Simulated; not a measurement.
# 2H-WS2 monolayer: molecular dynamics, part 2 of 2

The plan is to see how the atoms of the slab or sheet move when hot. The start is relaxed first. Runs: 300 steps of 2 fs under a Langevin thermostat at 900 K; 300 steps of 3 fs under a Nosé-Hoover thermostat at 1800 K. The slab cell is 2×2, 1 layer thick.

DFT PBE, plane waves, PAW, scalar-relativistic, no spin polarisation.

**7. Run 2**

300 steps of 3 fs under a Nosé-Hoover thermostat at 1800 K, starting from the last frame of an earlier run, with new velocities.

Contents of input.yaml:

```yaml
accuracy: low
crystal:
  lattice:
    - [6.36, 0.0, 0.0]
    - [-3.18, 5.507922, 0.0]
    - [0.0, 0.0, 14.15]
  atoms:
    - { symbol: W, position: [-0.02221211, 0.06327564, 0.19076993] }
    - { symbol: S, position: [0.28314032, 0.20768138, 0.306459] }
    - { symbol: S, position: [0.29871862, 0.22879366, 0.08253473] }
    - { symbol: W, position: [-0.04550412, 0.54460909, 0.19361138] }
    - { symbol: S, position: [0.31409498, 0.75365531, 0.31087539] }
    - { symbol: S, position: [0.28711749, 0.72957757, 0.08467499] }
    - { symbol: W, position: [0.46981121, 0.0481725, 0.18783095] }
    - { symbol: S, position: [0.78490343, 0.19136706, 0.30129423] }
    - { symbol: S, position: [0.79943472, 0.20892698, 0.07916574] }
    - { symbol: W, position: [0.46891013, 0.56472618, 0.20341401] }
    - { symbol: S, position: [0.80599427, 0.72315436, 0.30074148] }
    - { symbol: S, position: [0.8132825, 0.73854881, 0.08462771] }
basis:
  ecutwfc: 420.0
kpoints:
  mp_grid: { grid: [2, 2, 1] }
hamiltonian:
  xc: pbe
scf:
  occupations: { method: fermi_dirac, width: 0.05 }
  lower_state_search: "off"
md:
  timestep: 3.0
  n_steps: 300
  ensemble: nvt_nose_hoover
  temperature: 1800.0
  initial_velocities: maxwell_boltzmann
  seed: 413746
  nose_hoover: { tau: 100.0, chain_length: 1 }
```

Started as:

```bash
$ dft run input.yaml --threads 1 --pin off --max-ram 3072MiB --backend cpu --events-out ev --progress --plain --runs-dir out
```

Log (excerpt; [...] marks lines left out):

```text
Warning: md: disabling space-group detection — thermal motion breaks the input geometry's symmetry, so no spatial operation reduces the k-mesh or symmetrises the density; time reversal is kept, so that k and −k are solved as one point where they differ and the mesh holds both, and exact [...]
Warning: RAYON_NUM_THREADS=1 ignored (pool sized by the plan → 1); use --threads N
[...]
Pseudopotentials: kind: paw
Pseudopotential: W, paw, valence charge 14, recommended cutoff 420 eV (normal), W.paw
Pseudopotential: S, paw, valence charge 6, recommended cutoff 420 eV (normal), S.paw
Functional definition: PBE
[...]
Crystal: 12 atoms, lattice volume = 495.680 Å³
Basis set: ecut = 420 eV, 9683 PW (Γ), exchange–correlation on 90×90×192 points (8 copies of the dense FFT grid, shifted against one another)
Bands: 64, of which v1, the nominal top of the filled ones, is band 52 counted from 1 (51 counted from 0)
Symmetry: 1 space group operations
k-points: 4
[...]
SCF iter   1: F=—  HF=-48764.818986 eV  |F-HF|=—  |Δ(HF+E_count)|=         —  Δρ=4.21e-3  dr2=1.27e-1  ethr=1.77e-3  ⟨swp⟩=7.8  Hψ=1226  notcnv=0
[...]
md step     0: t =     0.00 fs  T =  1800.0 K  F+E_penalty+E_count = -48764.83017451 eV  E_kin = 2.559348 eV  conserved = -48762.27082653 eV  (12 SCF iters)
[...]
md step     7: t =    21.00 fs  T =  1112.8 K  F+E_penalty+E_count = -48763.84187140 eV  E_kin = 1.582289 eV  conserved = -48762.26376208 eV  (4 SCF iters)
[...]
md step    14: t =    42.00 fs  T =  1054.6 K  F+E_penalty+E_count = -48763.71895449 eV  E_kin = 1.499453 eV  conserved = -48762.26646088 eV  (5 SCF iters)
[...]
md step    21: t =    63.00 fs  T =  1429.0 K  F+E_penalty+E_count = -48764.13276334 eV  E_kin = 2.031812 eV  conserved = -48762.26777531 eV  (6 SCF iters)
[...]
md step    26: t =    78.00 fs  T =  1250.6 K  F+E_penalty+E_count = -48763.75407978 eV  E_kin = 1.778198 eV  conserved = -48762.26411885 eV  (5 SCF iters)
md step    27: t =    81.00 fs  T =  1185.7 K  F+E_penalty+E_count = -48763.63632266 eV  E_kin = 1.685908 eV  conserved = -48762.26227651 eV  (5 SCF iters)
```

**8. The log goes on: dynamics from the last frame of the run before**

The log, continued (excerpt; [...] marks lines left out):

```text
md step    28: t =    84.00 fs  T =  1156.0 K  F+E_penalty+E_count = -48763.56916301 eV  E_kin = 1.643632 eV  conserved = -48762.26111684 eV  (5 SCF iters)
[...]
md step    38: t =   114.00 fs  T =  2159.7 K  F+E_penalty+E_count = -48764.61152068 eV  E_kin = 3.070849 eV  conserved = -48762.26944116 eV  (5 SCF iters)
[...]
md step    48: t =   144.00 fs  T =  1197.2 K  F+E_penalty+E_count = -48762.91009548 eV  E_kin = 1.702278 eV  conserved = -48762.25851097 eV  (5 SCF iters)
[...]
md step    58: t =   174.00 fs  T =  1630.7 K  F+E_penalty+E_count = -48763.01253851 eV  E_kin = 2.318585 eV  conserved = -48762.26016872 eV  (5 SCF iters)
[...]
md step    67: t =   201.00 fs  T =  2610.6 K  F+E_penalty+E_count = -48763.96462273 eV  E_kin = 3.711929 eV  conserved = -48762.26828965 eV  (5 SCF iters)
[...]
md step   300: t =   900.00 fs  T =  1834.9 K  F+E_penalty+E_count = -48762.12446234 eV  E_kin = 2.609007 eV  conserved = -48762.25306992 eV  (10 SCF iters)
NSCF: frozen V_eff on 4 k-points
[...]
SCF converged after 10 iterations
Free energy (F): -48762.124462 eV
[...]
E sigma→0 (E₀):  -48762.124446 eV
Entropy (-TS):   -0.000033 eV (-0.003 meV/atom)
Fermi energy:    2.276162 eV
[...]
--- Forces (eV/Å), atoms counted from 1 ---
  atom   1  W      2.67157107     0.05591184    -1.20901024
  atom   2  S      1.30584761    -0.59484473    -2.34499730
  atom   3  S     -0.05693306     2.14973779     1.20887693
  atom   4  W      0.04392984     3.38600644    -1.15164962
  atom   5  S      2.06000408     0.23880963    -0.78325713
  atom   6  S      0.28700897    -0.20029278     1.82136327
  atom   7  W     -5.50088076    -3.08697009    -0.03947882
  atom   8  S      0.90355579    -0.59673949     0.90442062
[...]
--- Band table (eV) ---
[...]
--- MD trajectory: 300 steps, t = 0.0 → 900.0 fs ---
  final state: T = 1834.9 K   F+E_penalty+E_count = -48762.12446234 eV   E_kin = 2.609007 eV
  conserved energy: peak-to-peak 3.382e-2 eV (2.818e-3 eV/atom) over 900.0 fs
```

Run time: 10 min. Hardware: 1 thread of AMD EPYC 9R45 (Zen 5), shared host; peak memory 0.78 GiB.

**9. Frames and traces**

The trajectory, every 12 steps (energies from step 0); msd is the mean square displacement from the start, the centre of mass held:

```csv
time (fs),T (K),potential energy change (meV/atom),conserved energy change (meV/atom),msd S (Å²),msd W (Å²)
0.0,1800,0.0,0.00,0.000,0.000
36.0,942,104.5,0.47,0.077,0.017
72.0,1403,67.3,0.22,0.045,0.025
108.0,2171,8.6,0.06,0.027,0.033
144.0,1197,160.0,1.03,0.118,0.053
180.0,1293,198.8,1.59,0.029,0.057
216.0,2182,151.0,1.29,0.077,0.021
252.0,2537,152.7,0.86,0.069,0.022
288.0,2430,202.6,1.60,0.077,0.016
324.0,1674,305.3,2.13,0.101,0.050
360.0,1937,271.1,2.32,0.101,0.053
396.0,2884,124.3,0.89,0.068,0.059
432.0,2125,166.5,0.91,0.092,0.055
468.0,1836,149.6,1.17,0.055,0.037
504.0,1484,138.8,1.01,0.068,0.012
540.0,1254,123.3,0.86,0.029,0.011
576.0,1791,28.0,0.12,0.052,0.018
612.0,1412,53.3,0.24,0.059,0.048
648.0,1018,91.9,0.60,0.055,0.049
684.0,1474,42.3,0.45,0.058,0.037
720.0,1257,79.0,0.53,0.032,0.029
756.0,1142,119.2,0.93,0.057,0.010
792.0,1790,84.1,0.60,0.042,0.018
828.0,1836,120.1,0.89,0.058,0.035
864.0,1762,186.7,1.46,0.097,0.060
900.0,1835,225.5,1.48,0.101,0.071
```

time (fs), T (K) and a bar:
```
      0.0       1800 ############
     39.0        997 
     78.0       1251 ####
    117.0       2045 ###############
    156.0       1965 ##############
    195.0       2144 #################
    234.0       1672 ##########
    273.0       2281 ###################
    312.0       1915 #############
    351.0       2803 ##########################
    390.0       3065 ##############################
    429.0       2060 ###############
    471.0       1984 ##############
    510.0       1566 ########
    549.0       1198 ###
    588.0       1187 ###
    627.0       1364 #####
    666.0       1657 ##########
    705.0       1001 
    744.0       1386 ######
    783.0       1962 ##############
    822.0       1573 ########
    861.0       1796 ############
    900.0       1835 ############
```

Maxima of the velocity power spectrum (cm⁻¹, relative height; resolution about 74 cm⁻¹): 140 (60), 320 (100).

**10. Positions and forces**

Positions (Å) and forces (eV/Å):

```xyz
12
Lattice="6.360 0.000 0.000 -3.180 5.508 0.000 0.000 0.000 14.150" Properties=species:S:1:pos:R:3:forces:R:3 pbc="T T T" time_fs=114.0 T=2160 dE=0.2187
W    -0.475    0.360    2.790    0.914   -2.022   -1.028
S     1.095    1.216    4.336    0.936    0.207   -0.202
S     1.189    1.143    1.218   -0.162   -0.092   -0.629
W    -2.005    3.013    2.773    2.363    3.338   -2.071
S    -0.221    4.015    4.371   -0.819   -0.793   -1.379
S    -0.258    4.096    1.093   -1.032   -1.079    1.244
W     2.784    0.311    2.802    0.659    0.476   -0.377
S     4.396    1.370    4.332   -0.661   -1.900    1.119
S     4.349    1.313    1.161   -0.140   -0.879    0.274
W     1.307    3.014    2.614   -2.272    0.727    2.346
S     2.823    3.813    4.319   -0.761    1.729   -0.136
S     2.767    4.008    1.080    0.974    0.288    0.840
12
Lattice="6.360 0.000 0.000 -3.180 5.508 0.000 0.000 0.000 14.150" Properties=species:S:1:pos:R:3:forces:R:3 pbc="T T T" time_fs=225.0 T=1669 dE=2.6775
W    -0.212    0.198    2.736   -3.239    0.970   -1.367
S     1.176    1.161    4.351    0.556    0.330   -0.338
S     1.321    1.340    1.011   -1.185   -1.133    2.300
W    -1.979    3.080    2.742    0.887    1.006   -2.573
S    -0.418    4.124    4.327   -1.150   -0.195    1.314
S    -0.208    4.090    1.127   -2.636   -0.602   -0.491
W     2.754    0.260    2.687    2.510    4.073   -0.051
S     4.605    1.413    4.293   -0.864   -3.105   -0.306
S     4.521    1.437    1.016   -0.298   -1.991    1.908
W     1.019    3.155    2.859    3.324   -3.783   -1.280
S     2.832    3.623    4.392   -0.812    2.888   -0.081
S     2.481    3.821    1.142    2.906    1.541    0.965
12
Lattice="6.360 0.000 0.000 -3.180 5.508 0.000 0.000 0.000 14.150" Properties=species:S:1:pos:R:3:forces:R:3 pbc="T T T" time_fs=336.0 T=2518 dE=2.4822
W    -0.572    0.518    2.704    1.289   -2.886    0.407
S     1.067    1.133    4.176    1.553    0.987    1.512
S     1.339    1.286    1.188   -1.960   -0.586   -1.583
W    -2.028    2.943    2.873    2.574    1.458   -1.925
S    -0.161    3.921    4.216   -1.454   -0.192    0.872
S    -0.240    3.806    1.245   -1.758    0.598   -0.792
W     2.724    0.237    2.690    2.936    0.535    0.994
S     4.357    1.277    4.632   -0.685   -0.901   -2.768
S     4.306    1.178    0.836   -0.275    0.454    3.025
W     1.432    3.057    2.685   -2.610   -0.759    2.973
S     2.927    3.934    4.449   -0.974    1.060   -0.582
S     2.864    4.113    1.325    1.364    0.231   -2.134
12
Lattice="6.360 0.000 0.000 -3.180 5.508 0.000 0.000 0.000 14.150" Properties=species:S:1:pos:R:3:forces:R:3 pbc="T T T" time_fs=450.0 T=1970 dE=1.8899
W    -0.279    0.130    2.709   -0.437    1.314    1.038
S     1.099    1.018    4.331    1.009    2.120    0.279
S     1.359    0.949    1.088   -1.570    2.529    0.751
W    -1.972    3.194    2.659    1.615   -1.228    3.081
S    -0.340    4.191    4.401   -0.842   -1.742   -0.369
S    -0.484    4.145    1.007    1.244   -0.924    1.948
W     2.803    0.363    2.825    2.198    0.254   -1.604
S     4.652    1.340    4.185   -1.775   -0.330    1.126
S     4.645    1.273    1.334   -2.154   -0.278   -2.354
W     1.006    3.065    2.773    2.777   -1.001   -0.883
S     2.719    3.854    4.461   -0.042    0.078   -1.938
S     2.796    3.902    1.178   -2.024   -0.793   -1.075
12
Lattice="6.360 0.000 0.000 -3.180 5.508 0.000 0.000 0.000 14.150" Properties=species:S:1:pos:R:3:forces:R:3 pbc="T T T" time_fs=564.0 T=1730 dE=0.5677
W    -0.437    0.436    2.747    1.186   -1.861   -0.723
S     1.183    1.176    4.242    0.642    0.988    0.926
S     1.297    1.191    1.031   -0.944    1.051    1.415
W    -1.997    2.943    2.745    0.682    2.597    2.021
S    -0.279    4.024    4.239   -1.687   -1.275    1.230
S    -0.472    3.812    1.090    1.232    0.773    1.331
W     2.729    0.241    2.678    1.436    0.554   -0.992
S     4.301    1.004    4.390   -0.238    1.889   -0.747
S     4.371    1.300    1.143   -0.707   -1.614   -0.333
W     1.313    3.123    2.838   -0.938   -1.542   -3.565
S     2.829    4.085    4.368    0.595   -0.491   -0.197
S     2.925    4.130    1.250   -1.259   -1.069   -0.368
12
Lattice="6.360 0.000 0.000 -3.180 5.508 0.000 0.000 0.000 14.150" Properties=species:S:1:pos:R:3:forces:R:3 pbc="T T T" time_fs=675.0 T=1751 dE=0.0895
W    -0.412    0.212    2.765   -0.386    2.002    0.653
S     1.133    1.216    4.374    0.322   -0.395   -0.840
S     1.309    1.161    1.207   -1.222   -0.561   -0.296
W    -1.961    3.122    2.665   -0.983   -0.630    2.150
S    -0.315    3.986    4.224   -0.882    0.013    0.929
S    -0.318    4.020    1.185   -0.874    0.783   -0.704
W     2.852    0.384    2.834    0.114   -0.620   -0.364
S     4.400    1.301    4.551    0.255   -0.163   -2.752
S     4.375    1.324    1.160    0.493   -1.037    0.578
W     1.180    3.010    2.671   -0.176   -0.649    1.959
S     2.675    3.834    4.316    1.176    0.901   -0.544
S     2.609    3.965    1.149    2.163    0.357   -0.769
12
Lattice="6.360 0.000 0.000 -3.180 5.508 0.000 0.000 0.000 14.150" Properties=species:S:1:pos:R:3:forces:R:3 pbc="T T T" time_fs=786.0 T=1941 dE=0.6993
W    -0.252    0.297    2.659   -3.502    0.710    1.085
S     1.159    1.302    4.264    0.762   -0.875    0.731
S     1.305    1.381    1.168   -1.154   -0.836   -0.918
W    -1.942    3.044    2.883   -1.157    0.143   -2.933
S    -0.526    4.158    4.437    1.179   -1.309   -0.956
S    -0.332    3.813    1.057   -1.270    1.002    1.564
W     2.718    0.236    2.614    0.723    0.420    2.523
S     4.290    1.146    4.283    1.010   -0.426   -0.268
S     4.283    1.217    1.242    1.871    0.423   -0.958
W     1.177    3.117    2.814   -0.602    0.388    0.180
S     2.838    4.000    4.334   -0.439    0.471    0.143
S     2.605    3.979    1.184    2.579   -0.111   -0.192
12
Lattice="6.360 0.000 0.000 -3.180 5.508 0.000 0.000 0.000 14.150" Properties=species:S:1:pos:R:3:forces:R:3 pbc="T T T" time_fs=900.0 T=1835 dE=2.7057
W    -0.560    0.382    2.828    2.672    0.056   -1.209
S     1.023    1.354    4.548    1.306   -0.595   -2.345
S     1.228    0.913    1.203   -0.057    2.150    1.209
W    -1.978    2.971    2.655    0.044    3.386   -1.152
S    -0.500    3.901    4.301    2.060    0.239   -0.783
S    -0.345    3.922    1.045    0.287   -0.200    1.821
W     2.918    0.375    2.906   -5.501   -3.087   -0.040
S     4.283    1.397    4.414    0.904   -0.597    0.904
S     4.142    1.189    1.250    2.185    0.281   -2.410
W     1.348    2.962    2.598   -2.272    1.388    1.218
S     2.975    4.021    4.178   -2.238   -0.603    0.815
S     2.668    4.322    0.922    0.611   -2.417    1.971
```

On run 2: Against a set 1800 K the second half averages 1570 K with a spread of 347 K (in equilibrium 12 atoms would scatter by about 443 K, over a far longer run). The conserved energy strays from its start by at most 2.79 meV/atom, 1.3 % of the mean kinetic energy, which is good for a step of 3 fs. No atom gets farther than 0.62 Å from its start, with the drift of the whole removed, against a typical distance of 2.3 Å between sites at the start.

**11. Results**

What follows sums up all 2 parts.

```
                                     quantity                                     value
                      relaxation of the start                   1 moves, 0.001 eV lower
                                run 1: length                         300 steps of 2 fs
      run 1: temperature, first and last step                             825 and 735 K
              run 1: temperature, second half            mean 968 K, from 656 to 1525 K
         run 1: potential energy, second half  +121 meV/atom from this run's first step
 run 1: mean square displacement, second half                       S 0.025, W 0.011 Å²
                                run 2: length                         300 steps of 3 fs
      run 2: temperature, first and last step                           1800 and 1835 K
              run 2: temperature, second half           mean 1570 K, from 960 to 2308 K
         run 2: potential energy, second half  +101 meV/atom from this run's first step
run 2: largest change of the conserved energy                             2.79 meV/atom
 run 2: mean square displacement, second half                       S 0.057, W 0.032 Å²
```

Mean temperatures of the second halves: 968 K, 1570 K. In the last run: no atom gets farther than 0.62 Å from its start, with the drift of the whole removed, against a typical distance of 2.3 Å between sites at the start. 900 fs on 12 atoms is far too short and small for converged averages. Accuracy level and mesh were kept low to afford the steps.
